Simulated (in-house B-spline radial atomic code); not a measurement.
**Bh¹¹⁺: excited configurations in jj coupling**

Wanted: excitation energies of Bh¹¹⁺ as differences of total energies (ΔSCF).

Program: in-house B-spline radial atomic code version 1. Level of theory: Dirac-Hartree-Fock, average of configuration, Fermi nucleus, basis-set limit. These are calculated values, not measurements, unless marked.

## 1. The system

| Quantity | Value |
| --- | --- |
| element | bohrium (Z = 107) |
| charge | +11 |
| electrons | 96 |
| configuration | 1s2 2s2 2p6 3s2 3p6 3d10 4s2 4p6 4d10 4f14 5s2 5p6 5d10 5f-6 5f+4 6s2 6p6 |
| Hamiltonian | Dirac-Coulomb |
| nucleus | Fermi, rms radius 5.973 fm |

In configurations, a minus sign after the shell means j = l − 1/2 and a plus sign j = l + 1/2; the count of electrons follows.

Settings, as recorded:

```ini
Z = 107
electrons = 96.0
configuration = 1s2 2s2 2p6 3s2 3p6 3d10 4s2 4p6 4d10 4f14 5s2 5p6 5d10 5f-6 5f+4 6s2 6p6
hamiltonian = dirac
method = hf
spin_polarised = False
nucleus = fermi
rms_radius = 5.973322202599964
mass_number = 270
atomic_mass = 270.133366
speed_of_light = 137.035999084
```

From the earlier run of the reference: total energy -41735.988798 hartree. Levels, eight at most:

```
orbital  occupation  energy (eV)  <r> (bohr)
  5p3/2           4      -586.44      0.5870
  5d3/2           4      -438.94      0.6270
  5d5/2           6      -409.21      0.6505
  6s1/2           2      -286.96      1.0000
  6p1/2           2      -247.25       1.052
  5f5/2           6      -236.29      0.7538
  5f7/2           4      -229.90      0.7691
  6p3/2           4      -206.98       1.214
```

## 2. Configuration 1s2 2s2 2p6 3s2 3p6 3d10 4s2 4p6 4d10 4f14 5s2 5p6 5d10 5f-3 5f+6 5g-1 6s2 6p6

Settings, as recorded:

```ini
Z = 107
electrons = 96.0
configuration = 1s2 2s2 2p6 3s2 3p6 3d10 4s2 4p6 4d10 4f14 5s2 5p6 5d10 5f-3 5f+6 5g-1 6s2 6p6
hamiltonian = dirac
method = hf
spin_polarised = False
nucleus = fermi
rms_radius = 5.973322202599964
mass_number = 270
atomic_mass = 270.133366
speed_of_light = 137.035999084
```

From the run's result record (rounded, not every field):

```text
status: converged
scf [iteration, energy, orbital gradient]:
  - [1, -41674.1887951, 3.35]
  - [2, -41716.6915401, 0.956]
  - [3, -41729.3049215, 0.27]
  - [4, -41730.2719887, 0.0811]
  - [5, -41730.3539426, 0.0274]
  - [6, -41730.3657937, 0.00797]
  - [7, -41730.3670253, 0.000388]
  - [8, -41730.3670274, 9.01e-05]
  - [9, -41730.3670275, 2.12e-06]
  - [10, -41730.3670275, 2.83e-07]
energy [hartree]: {"total": -41730.3670275, "kinetic": 56742.9023702, "nuclear": -112254.390232, "coulomb": 14388.2569582, "exact_exchange": -607.13612357}
breit [hartree]: {"gaunt": 74.10572, "retardation": -7.608729, "frequency_dependence": -2.076602}
qed [hartree]: {"self_energy": 68.25657, "uehling": -22.21172, "wichmann_kroll": 1.363655}
recoil [hartree]: 0.04335824
total_with_corrections [hartree]: -41618.4947693
orbitals [hartree, bohr; first row names the columns]:
  - ["name", "occ", "eps", "<r>"]
  - ["1s1/2", 2.0, -6263.9057, 0.010697]
  - ["2s1/2", 2.0, -1259.2522, 0.043931]
  - ["2p1/2", 2.0, -1221.3405, 0.034605]
  - ["2p3/2", 4.0, -912.79637, 0.047077]
  - ["3s1/2", 2.0, -342.34482, 0.11565]
  - ["3p1/2", 2.0, -324.65531, 0.10752]
  - ["3p3/2", 4.0, -250.27567, 0.12967]
  - ["3d3/2", 4.0, -223.20644, 0.11097]
  - ["3d5/2", 6.0, -209.88864, 0.11716]
  - ["4s1/2", 2.0, -102.54028, 0.2485]
  - ["4p1/2", 2.0, -94.089346, 0.24468]
  - ["4p3/2", 4.0, -73.060575, 0.28477]
  - ["4d3/2", 4.0, -59.935803, 0.27706]
  - ["4d5/2", 6.0, -56.366243, 0.28823]
  - ["4f5/2", 6.0, -39.114278, 0.26878]
  - ["4f7/2", 8.0, -38.125412, 0.2739]
  - ["5s1/2", 2.0, -31.526643, 0.49761]
  - ["5p1/2", 2.0, -27.75155, 0.50819]
  - ["5p3/2", 4.0, -21.96319, 0.58556]
  - ["5d3/2", 4.0, -16.278182, 0.62381]
  - ["5d5/2", 6.0, -15.494027, 0.64758]
  - ["5f5/2", 3.0, -8.9667289, 0.74637]
  - ["5f7/2", 6.0, -8.7954391, 0.75881]
  - ["5g7/2", 1.0, -3.3291295, 1.5515]
  - ["6s1/2", 2.0, -10.771555, 0.99168]
  - ["6p1/2", 2.0, -9.2594106, 1.0439]
  - ["6p3/2", 4.0, -7.7805649, 1.1988]
sum_r [bohr^k]: {"-1": 1049.663, "1": 39.18998, "2": 30.06804}
energy_minus_base [hartree]: 5.62177089
energy_minus_base_with_corrections [hartree]: 5.61783319
```

Wall time 1.2 s (1 thread, shared host).

energy_minus_base is the energy less that of the reference run.

Radial density 4πr²n(r) and radial functions P(r) = rR(r):

```
r (bohr)      4πr²n    5f7/2   5g7/2
 0.00134      74.35   0.0000  0.0000
 0.00207      110.5   0.0000  0.0000
 0.00321      150.6   0.0000  0.0000
 0.00497      180.3   0.0000  0.0000
 0.00769      182.3   0.0001  0.0000
  0.0119      161.6   0.0007  0.0000
  0.0184      166.0   0.0033  0.0000
  0.0286      209.3   0.0147  0.0001
  0.0442      196.6   0.0563  0.0005
  0.0685      184.9   0.1807  0.0027
   0.106      210.4   0.4410  0.0127
   0.164      144.9   0.7110  0.0484
   0.254      159.3   0.5008  0.1424
   0.394      69.67  -0.4658  0.3187
   0.610      57.34  -1.2637  0.5372
   0.944      26.04  -0.9827  0.7166
    1.46      6.438  -0.3149  0.7720
    2.26     0.4498  -0.0322  0.5335
    3.51    0.01952  -0.0005  0.1392
    5.43  4.703e-05   0.0000  0.0069
```

On the record's full grid the radial density has clear maxima near r = 0.0062, 0.035, 0.085, 0.20 bohr.

## 3. 1s2 2s2 2p6 3s2 3p6 3d10 4s2 4p6 4d10 4f14 5s2 5p6 5d10 5f-4 5f+5 6s2 6p6 7f-1

Settings, as recorded:

```ini
Z = 107
electrons = 96.0
configuration = 1s2 2s2 2p6 3s2 3p6 3d10 4s2 4p6 4d10 4f14 5s2 5p6 5d10 5f-4 5f+5 6s2 6p6 7f-1
hamiltonian = dirac
method = hf
spin_polarised = False
nucleus = fermi
rms_radius = 5.973322202599964
mass_number = 270
atomic_mass = 270.133366
speed_of_light = 137.035999084
```

Results of the run:

```text
status: converged
scf [iteration, energy, orbital gradient]:
  - [1, -41674.2068554, 3.35]
  - [2, -41719.3241973, 0.886]
  - [3, -41728.8614543, 0.275]
  - [4, -41729.6426182, 0.0987]
  - [5, -41729.7215917, 0.0292]
  - [6, -41729.7315835, 0.00872]
  - [7, -41729.7327085, 0.000476]
  - [8, -41729.7327108, 7.96e-05]
  - [9, -41729.7327109, 1.41e-06]
  - [10, -41729.7327109, 1.68e-07]
energy [hartree]: {"total": -41729.7327109, "kinetic": 56742.833352, "nuclear": -112227.018115, "coulomb": 14361.3537028, "exact_exchange": -606.901650802}
breit [hartree]: {"gaunt": 74.11313, "retardation": -7.609217, "frequency_dependence": -2.076572}
qed [hartree]: {"self_energy": 68.25633, "uehling": -22.2118, "wichmann_kroll": 1.36366}
recoil [hartree]: 0.04335773
total_with_corrections [hartree]: -41617.8538218
orbitals [hartree, bohr; first row names the columns]:
  - ["name", "occ", "eps", "<r>"]
  - ["1s1/2", 2.0, -6264.1625, 0.010697]
  - ["2s1/2", 2.0, -1259.511, 0.043931]
  - ["2p1/2", 2.0, -1221.599, 0.034605]
  - ["2p3/2", 4.0, -913.05501, 0.047077]
  - ["3s1/2", 2.0, -342.61143, 0.11565]
  - ["3p1/2", 2.0, -324.93016, 0.10752]
  - ["3p3/2", 4.0, -250.53884, 0.12967]
  - ["3d3/2", 4.0, -223.49102, 0.11097]
  - ["3d5/2", 6.0, -210.14267, 0.11716]
  - ["4s1/2", 2.0, -102.82509, 0.24852]
  - ["4p1/2", 2.0, -94.377703, 0.24469]
  - ["4p3/2", 4.0, -73.347477, 0.28479]
  - ["4d3/2", 4.0, -60.227566, 0.27711]
  - ["4d5/2", 6.0, -56.650811, 0.28824]
  - ["4f5/2", 6.0, -39.420798, 0.26876]
  - ["4f7/2", 8.0, -38.395994, 0.27399]
  - ["5s1/2", 2.0, -31.828599, 0.49763]
  - ["5p1/2", 2.0, -28.084426, 0.50839]
  - ["5p3/2", 4.0, -22.247144, 0.58539]
  - ["5d3/2", 4.0, -16.650543, 0.62359]
  - ["5d5/2", 6.0, -15.744585, 0.6472]
  - ["5f5/2", 4.0, -9.2660918, 0.74302]
  - ["5f7/2", 5.0, -9.0767429, 0.75724]
  - ["6s1/2", 2.0, -11.049507, 0.98864]
  - ["6p1/2", 2.0, -9.5407868, 1.0388]
  - ["6p3/2", 4.0, -8.0292497, 1.1917]
  - ["7f5/2", 1.0, -2.523473, 3.1276]
sum_r [bohr^k]: {"-1": 1049.407, "1": 40.68541, "2": 37.99003}
energy_minus_base [hartree]: 6.25608748
energy_minus_base_with_corrections [hartree]: 6.25878066
```

Run time: 1 s. Hardware: 1 thread, shared host.

## 4. Run with 1s2 2s2 2p6 3s2 3p6 3d10 4s2 4p6 4d10 4f14 5s2 5p6 5d10 5f-2 5f+7 6s2 6p6 7s1

Settings, as recorded:

```ini
Z = 107
electrons = 96.0
configuration = 1s2 2s2 2p6 3s2 3p6 3d10 4s2 4p6 4d10 4f14 5s2 5p6 5d10 5f-2 5f+7 6s2 6p6 7s1
hamiltonian = dirac
method = hf
spin_polarised = False
nucleus = fermi
rms_radius = 5.973322202599964
mass_number = 270
atomic_mass = 270.133366
speed_of_light = 137.035999084
```

Results of the run:

```text
status: converged
scf [iteration, energy, orbital gradient]:
  - [1, -41676.4168074, 3.35]
  - [2, -41721.0850031, 0.914]
  - [3, -41731.0971255, 0.304]
  - [4, -41731.8967642, 0.102]
  - [5, -41731.9753167, 0.0292]
  - [6, -41731.9853874, 0.00859]
  - [7, -41731.9864774, 0.000428]
  - [8, -41731.9864792, 6.75e-05]
  - [9, -41731.9864792, 1.29e-06]
  - [10, -41731.9864792, 2.58e-07]
energy [hartree]: {"total": -41731.9864792, "kinetic": 56746.4878196, "nuclear": -112249.849217, "coulomb": 14379.1000851, "exact_exchange": -607.725166798}
breit [hartree]: {"gaunt": 74.11083, "retardation": -7.609901, "frequency_dependence": -2.076564}
qed [hartree]: {"self_energy": 68.26501, "uehling": -22.21445, "wichmann_kroll": 1.363808}
recoil [hartree]: 0.04335684
total_with_corrections [hartree]: -41620.1043883
orbitals [hartree, bohr; first row names the columns]:
  - ["name", "occ", "eps", "<r>"]
  - ["1s1/2", 2.0, -6263.9724, 0.010697]
  - ["2s1/2", 2.0, -1259.3346, 0.043931]
  - ["2p1/2", 2.0, -1221.4178, 0.034605]
  - ["2p3/2", 4.0, -912.87824, 0.047077]
  - ["3s1/2", 2.0, -342.43948, 0.11565]
  - ["3p1/2", 2.0, -324.73813, 0.10752]
  - ["3p3/2", 4.0, -250.37533, 0.12968]
  - ["3d3/2", 4.0, -223.28082, 0.11096]
  - ["3d5/2", 6.0, -209.99355, 0.11716]
  - ["4s1/2", 2.0, -102.65002, 0.24851]
  - ["4p1/2", 2.0, -94.191422, 0.2447]
  - ["4p3/2", 4.0, -73.172286, 0.2848]
  - ["4d3/2", 4.0, -60.037835, 0.27707]
  - ["4d5/2", 6.0, -56.47966, 0.28828]
  - ["4f5/2", 6.0, -39.197844, 0.26885]
  - ["4f7/2", 8.0, -38.249204, 0.27391]
  - ["5s1/2", 2.0, -31.651722, 0.4975]
  - ["5p1/2", 2.0, -27.837662, 0.50792]
  - ["5p3/2", 4.0, -22.102744, 0.58558]
  - ["5d3/2", 4.0, -16.312236, 0.62318]
  - ["5d5/2", 6.0, -15.662967, 0.64736]
  - ["5f5/2", 2.0, -9.0390588, 0.74424]
  - ["5f7/2", 7.0, -8.9220233, 0.75696]
  - ["6s1/2", 2.0, -10.880741, 0.98855]
  - ["6p1/2", 2.0, -9.3334708, 1.0419]
  - ["6p3/2", 4.0, -7.8695503, 1.1964]
  - ["7s1/2", 1.0, -5.0704332, 1.8375]
sum_r [bohr^k]: {"-1": 1049.621, "1": 39.44799, "2": 30.88199}
energy_minus_base [hartree]: 4.00231912
energy_minus_base_with_corrections [hartree]: 4.00821414
```

It took 0.99 s on 1 thread, shared host.

## 5. 1s2 2s2 2p6 3s2 3p6 3d10 4s2 4p6 4d10 4f14 5s2 5p6 5d10 5f-2 5f+7 6s2 6p6 8d+1

Settings, as recorded:

```ini
Z = 107
electrons = 96.0
configuration = 1s2 2s2 2p6 3s2 3p6 3d10 4s2 4p6 4d10 4f14 5s2 5p6 5d10 5f-2 5f+7 6s2 6p6 8d+1
hamiltonian = dirac
method = hf
spin_polarised = False
nucleus = fermi
rms_radius = 5.973322202599964
mass_number = 270
atomic_mass = 270.133366
speed_of_light = 137.035999084
```

Results of the run:

```text
status: converged
scf [iteration, energy, orbital gradient]:
  - [1, -41673.1445338, 3.35]
  - [2, -41718.735656, 0.89]
  - [3, -41728.2728209, 0.277]
  - [4, -41729.0549724, 0.1]
  - [5, -41729.1352915, 0.03]
  - [6, -41729.145117, 0.00878]
  - [7, -41729.1462129, 0.000472]
  - [8, -41729.1462151, 8.28e-05]
  - [9, -41729.1462152, 1.71e-06]
  - [10, -41729.1462152, 3.21e-07]
energy [hartree]: {"total": -41729.1462152, "kinetic": 56741.7198364, "nuclear": -112216.653305, "coulomb": 14353.3913802, "exact_exchange": -607.604126833}
breit [hartree]: {"gaunt": 74.10648, "retardation": -7.609473, "frequency_dependence": -2.076852}
qed [hartree]: {"self_energy": 68.25803, "uehling": -22.2119, "wichmann_kroll": 1.363666}
recoil [hartree]: 0.04335819
total_with_corrections [hartree]: -41617.2729087
orbitals [hartree, bohr; first row names the columns]:
  - ["name", "occ", "eps", "<r>"]
  - ["1s1/2", 2.0, -6264.2607, 0.010697]
  - ["2s1/2", 2.0, -1259.6128, 0.043931]
  - ["2p1/2", 2.0, -1221.6991, 0.034605]
  - ["2p3/2", 4.0, -913.15806, 0.047077]
  - ["3s1/2", 2.0, -342.71369, 0.11565]
  - ["3p1/2", 2.0, -325.01445, 0.10752]
  - ["3p3/2", 4.0, -250.65146, 0.12967]
  - ["3d3/2", 4.0, -223.55705, 0.11096]
  - ["3d5/2", 6.0, -210.2703, 0.11716]
  - ["4s1/2", 2.0, -102.9214, 0.24851]
  - ["4p1/2", 2.0, -94.465177, 0.2447]
  - ["4p3/2", 4.0, -73.445592, 0.28479]
  - ["4d3/2", 4.0, -60.311368, 0.27706]
  - ["4d5/2", 6.0, -56.753733, 0.28827]
  - ["4f5/2", 6.0, -39.471678, 0.26884]
  - ["4f7/2", 8.0, -38.523395, 0.2739]
  - ["5s1/2", 2.0, -31.916341, 0.49753]
  - ["5p1/2", 2.0, -28.10551, 0.50785]
  - ["5p3/2", 4.0, -22.368984, 0.58538]
  - ["5d3/2", 4.0, -16.577084, 0.62294]
  - ["5d5/2", 6.0, -15.928391, 0.64704]
  - ["5f5/2", 2.0, -9.3004882, 0.74327]
  - ["5f7/2", 7.0, -9.1836631, 0.75593]
  - ["6s1/2", 2.0, -11.120949, 0.98787]
  - ["6p1/2", 2.0, -9.5788941, 1.0394]
  - ["6p3/2", 4.0, -8.10459, 1.1894]
  - ["8d5/2", 1.0, -2.2258641, 3.8686]
sum_r [bohr^k]: {"-1": 1049.31, "1": 41.43125, "2": 43.67256}
energy_minus_base [hartree]: 6.84258316
energy_minus_base_with_corrections [hartree]: 6.83969373
```

Run time: 1.1 s. Hardware: 1 thread, shared host.

## 6. Energies above the reference

| net move | configuration | energy above the reference (eV) | with Breit, QED, recoil (eV) | largest <r> (bohr) |
| --- | --- | --- | --- | --- |
| 4×5f5/2 → 3×5f7/2, 7s | 1s2 2s2 2p6 3s2 3p6 3d10 4s2 4p6 4d10 4f14 5s2 5p6 5d10 5f-2 5f+7 6s2 6p6 7s1 | 108.91 | 109.07 | 1.84 |
| 3×5f5/2 → 2×5f7/2, 5g7/2 | 1s2 2s2 2p6 3s2 3p6 3d10 4s2 4p6 4d10 4f14 5s2 5p6 5d10 5f-3 5f+6 5g-1 6s2 6p6 | 152.98 | 152.87 | 1.55 |
| 2×5f5/2 → 5f7/2, 7f5/2 | 1s2 2s2 2p6 3s2 3p6 3d10 4s2 4p6 4d10 4f14 5s2 5p6 5d10 5f-4 5f+5 6s2 6p6 7f-1 | 170.24 | 170.31 | 3.13 |
| 4×5f5/2 → 3×5f7/2, 8d5/2 | 1s2 2s2 2p6 3s2 3p6 3d10 4s2 4p6 4d10 4f14 5s2 5p6 5d10 5f-2 5f+7 6s2 6p6 8d+1 | 186.20 | 186.12 | 3.87 |

What this shows: The energies run from 108.91 eV (4×5f5/2 → 3×5f7/2, 7s) to 186.20 eV (4×5f5/2 → 3×5f7/2, 8d5/2). Two partly filled shells share a symmetry and can mix in the average, which may lower the energy, for: 2×5f5/2 → 5f7/2, 7f5/2. These are averages over configurations, without correlation, not spectroscopic levels.
